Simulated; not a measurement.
# ReSbC3: a trial structure relaxed

Aim: relax a trial structure of ReSbC3 and see where it ends.

Method: DFT PBE, scalar-relativistic, plane waves, PAW.

## (1) The starting structure

The structure is hexagonal, space group P6/mmm (No. 191). Conventional cell: a = 4.496 Å, b = 4.496 Å, c = 5.022 Å, α = 90.00°, β = 90.00°, γ = 120.00°. Re (site symmetry 6/mmm) is surrounded by 2 Sb at 2.51 Å. Sb (site symmetry 6/mmm) has 6 C at 2.25 Å and 2 Re at 2.51 Å as nearest neighbours. C (site symmetry mmm) is surrounded by 4 C at 2.25 Å and 2 Sb at 2.25 Å.

Coordinates:

```
CELL_PARAMETERS angstrom
4.49586 0.00000 0.00000
-2.24793 3.89353 0.00000
0.00000 0.00000 5.02237
ATOMIC_POSITIONS crystal
Re 0.00000 0.00000 0.00000
Sb 0.00000 0.00000 0.50000
C 0.50000 0.00000 0.50000
C 0.00000 0.50000 0.50000
C 0.50000 0.50000 0.50000
```

A structure generator made this guess: random cell by space group and Wyckoff sites (P6/mmm, No. 191). Lengths come from tabulated atomic sizes and are only a guess.

## (2) The guess as it stands, on a coarse mesh

The input, input.yaml:

```yaml
crystal:
  lattice:
    - [4.49585588, 0.0, 0.0]
    - [-2.24792794, 3.8935254, 0.0]
    - [0.0, 0.0, 5.02237402]
  atoms:
    - { symbol: Re, position: [0.0, 0.0, 0.0] }
    - { symbol: Sb, position: [0.0, 0.0, 0.5] }
    - { symbol: C, position: [0.5, 0.0, 0.5] }
    - { symbol: C, position: [0.0, 0.5, 0.5] }
    - { symbol: C, position: [0.5, 0.5, 0.5] }
basis:
  ecutwfc: 420
kpoints:
  mp_grid: { grid: [6, 6, 4] }
hamiltonian:
  xc: pbe
scf:
  occupations: { method: gaussian, width: 0.1 }
  lower_state_search: "off"
output:
  forces: true
  stress: true
  eigenvalues: true
```

Launch:

```sh
$ dft run input.yaml --threads 1 --pin off --max-ram 2048MiB --backend cpu --events-out ev --progress --plain --runs-dir out
```

Standard output (excerpt; [...] marks lines left out):

```text
[...]
SCF converged after 9 iterations
Free energy (F): -18084.429729 eV
[...]
E sigma→0 (E₀):  -18084.410904 eV
Entropy (-TS):   -0.037650 eV (-7.530 meV/atom)
Fermi energy:    8.335456 eV
[...]
--- Forces (eV/Å), atoms counted from 1 ---
  atom   1  Re    -0.00000000     0.00000000     0.00000000
  atom   2  Sb     0.00000000    -0.00000000     0.00000000
  atom   3  C     -0.00000000     0.00000000     0.00000000
  atom   4  C      0.00000000     0.00000000     0.00000000
  atom   5  C     -0.00000000     0.00000000     0.00000000
[...]
--- Stress (GPa, compression-positive) ---
        3.467875      -0.000000       0.000000
       -0.000000       3.467875       0.000000
        0.000000       0.000000       4.029810
  P = ⅓ Tr σ = 3.6552 GPa (36.552 kbar)
--- Band table (eV; the first three rows and the last of 21) ---
  k-point 0: bands = ["-71.0565", "-33.0423", "-33.0423", "-32.9315", "-20.6878", "-20.6878", "-20.6600", "-20.5461", "-20.5461", "-6.6974", "1.1693", "1.1693", "1.7699", "1.7699", "2.5680", "3.0601", "3.7460", "6.8115", "7.7681", "7.7681", "8.2565", "8.2565", "9.2907", "9.2907", [...]
[...]
```

It took 3.3 s on 1 thread of Arm Neoverse V2, shared host; peak memory 0.36 GiB.

From the probe: pressure 3.7 GPa, largest force 0.00 eV/Å, gap on this mesh none (metal). A cheap, loose relaxation comes first.

## (3) Rough relaxation on the coarse mesh

Edit input.yaml of step 2 so:

```diff
@@ -24 +24,6 @@
   eigenvalues: true
+relax:
+  adjacent_minimum: "off"
+  f_tol: 0.04
+  max_steps: 70
+  cell: { stress_tol: 0.4 }
```

Launch:

```sh
$ dft run input.yaml --threads 1 --pin off --max-ram 2048MiB --backend cpu --events-out ev --progress --plain --runs-dir out
```

Standard output (excerpt; [...] marks lines left out):

```text
Warning: RAYON_NUM_THREADS=1 ignored (pool sized by the plan → 1); use --threads N
[...]
Pseudopotentials: kind: paw
Pseudopotential: Re, paw, valence charge 15, recommended cutoff 420 eV (normal), Re.paw
Pseudopotential: Sb, paw, valence charge 15, recommended cutoff 420 eV (normal), Sb.paw
Pseudopotential: C, paw, valence charge 4, recommended cutoff 420 eV (normal), C.paw
Functional definition: PBE
[...]
Crystal: 5 atoms, lattice volume = 87.915 Å³
[...]
  cell:  # Å, volume = 91.3981 Å³
    - [4.557488424408347, 0.0, 0.0]
    - [-2.2787442122041734, 3.946900752991144, 0.0]
    - [0.0, 0.0, 5.081073738347293]
  atoms:
    - { symbol: Re, position: [8.421578701965478e-36, -1.0756047818431581e-35, 0.0] }
    - { symbol: Sb, position: [1.019056148516604e-36, -1.384760647283108e-35, 0.5000000000000001] }
    - { symbol: C, position: [0.5000000000000001, -1.4878126024297574e-35, 0.5000000000000001] }
    - { symbol: C, position: [-5.551115123125783e-17, 0.5, 0.5000000000000001] }
    - { symbol: C, position: [0.5, 0.5, 0.5000000000000001] }
```

It took 17 s on 1 thread of Arm Neoverse V2, shared host; peak memory 0.38 GiB.

The steps of the relaxation:

| step | E - E(step 1) (eV/cell) | largest force component (eV/Å) | pressure (GPa) | volume (Å³) |
| --- | --- | --- | --- | --- |
| 1 | 0.0000 | 0.0000 | 3.66 | 87.92 |
| 2 | -0.0222 | 0.0000 | -0.78 | 92.09 |
| 3 | -0.0340 | 0.0000 | 0.04 | 91.35 |
| 4 | -0.0345 | 0.0000 | 0.05 | 91.40 |
| 5 | -0.0396 | 0.0000 | 0.10 | 91.40 |

Step 1 is the start. Step 5 repeats the geometry before it on a plane-wave basis chosen anew for that cell, so its energy need not be comparable with the rows above.

|  | before | after | change |
| --- | --- | --- | --- |
| a (Å) | 4.496 | 4.557 | +1.4 % |
| b (Å) | 4.496 | 4.557 | +1.4 % |
| c (Å) | 5.022 | 5.081 | +1.2 % |
| volume (Å³/atom) | 17.58 | 18.28 | +4.0 % |
| shortest distance (Å) | 2.248 | 2.279 | +1.4 % |
| space group (0.01 Å) | P6/mmm | P6/mmm | same |

Forces and stress were held to the start's 24 operations: a distortion of lower symmetry was not tested.

## (4) Spin check on a coarse mesh

The input, input.yaml:

```yaml
crystal:
  lattice:
    - [4.5574884244, 0.0, 0.0]
    - [-2.2787442122, 3.946900753, 0.0]
    - [0.0, 0.0, 5.0810737383]
  atoms:
    - { symbol: Re, position: [0.0, 0.0, 0.0], spin: 1.0 }
    - { symbol: Sb, position: [0.0, 0.0, 0.5] }
    - { symbol: C, position: [0.5, 0.0, 0.5] }
    - { symbol: C, position: [0.0, 0.5, 0.5] }
    - { symbol: C, position: [0.5, 0.5, 0.5] }
basis:
  ecutwfc: 420
kpoints:
  mp_grid: { grid: [6, 6, 4] }
hamiltonian:
  xc: pbe
scf:
  occupations: { method: gaussian, width: 0.1 }
  lower_state_search: "off"
output:
  forces: true
  stress: true
  eigenvalues: true
  populations: true
magnetization:
  spin_polarized: true
```

Launch:

```sh
$ dft run input.yaml --threads 1 --pin off --max-ram 2048MiB --backend cpu --events-out ev --progress --plain --runs-dir out
```

Standard output (excerpt; [...] marks lines left out):

```text
[...]
SCF converged after 16 iterations
Magnetization: 2.8459 μB (22.4230 up, 19.5770 down)
Absolute magnetization: 4.2710 μB (∫|ρ↑−ρ↓|, with the PAW one-centre terms)
Spin contamination: 0.5501 ħ² per cell (⟨S²⟩ above its minimum at these occupations)
[...]
        0.000000       2.826512       0.000000
        0.000000       0.000000       8.174239
  P = ⅓ Tr σ = 4.6091 GPa (46.091 kbar)
--- Band table (eV; the first three rows and the last of 42) ---
[... band rows left out ...]
[...]
--- Löwdin populations: 5 sites ---
  site symbol       q [e]    m [muB]
     0     Re     14.5933     3.5612
     1     Sb     13.8467    -0.0167
     2      C      4.4370    -0.2387
     3      C      4.4370    -0.2387
     4      C      4.4370    -0.2387
  spilling = 0.005930 (of n_electrons = 42.000000)
```

It took 11 s on 1 thread of Arm Neoverse V2, shared host; peak memory 0.4 GiB.

By site:

```csv
atom,moment in the atom's sphere (μB),Löwdin electrons
Re1,2.39,14.59
Sb2,-0.02,13.85
C3,-0.16,4.44
C4,-0.16,4.44
C5,-0.16,4.44
```

The Löwdin counts miss 0.25 of the 42 electrons, which the atomic orbitals do not span, so they are no charges.

The same cell is solved with trial moments on Re. The largest site moment that stays is 2.39 μB and the cell's total 2.85 μB. The workflow keeps spin only above 0.25 μB on a site, so spin is kept from here on.

(Part 1 of 4 ends here.)
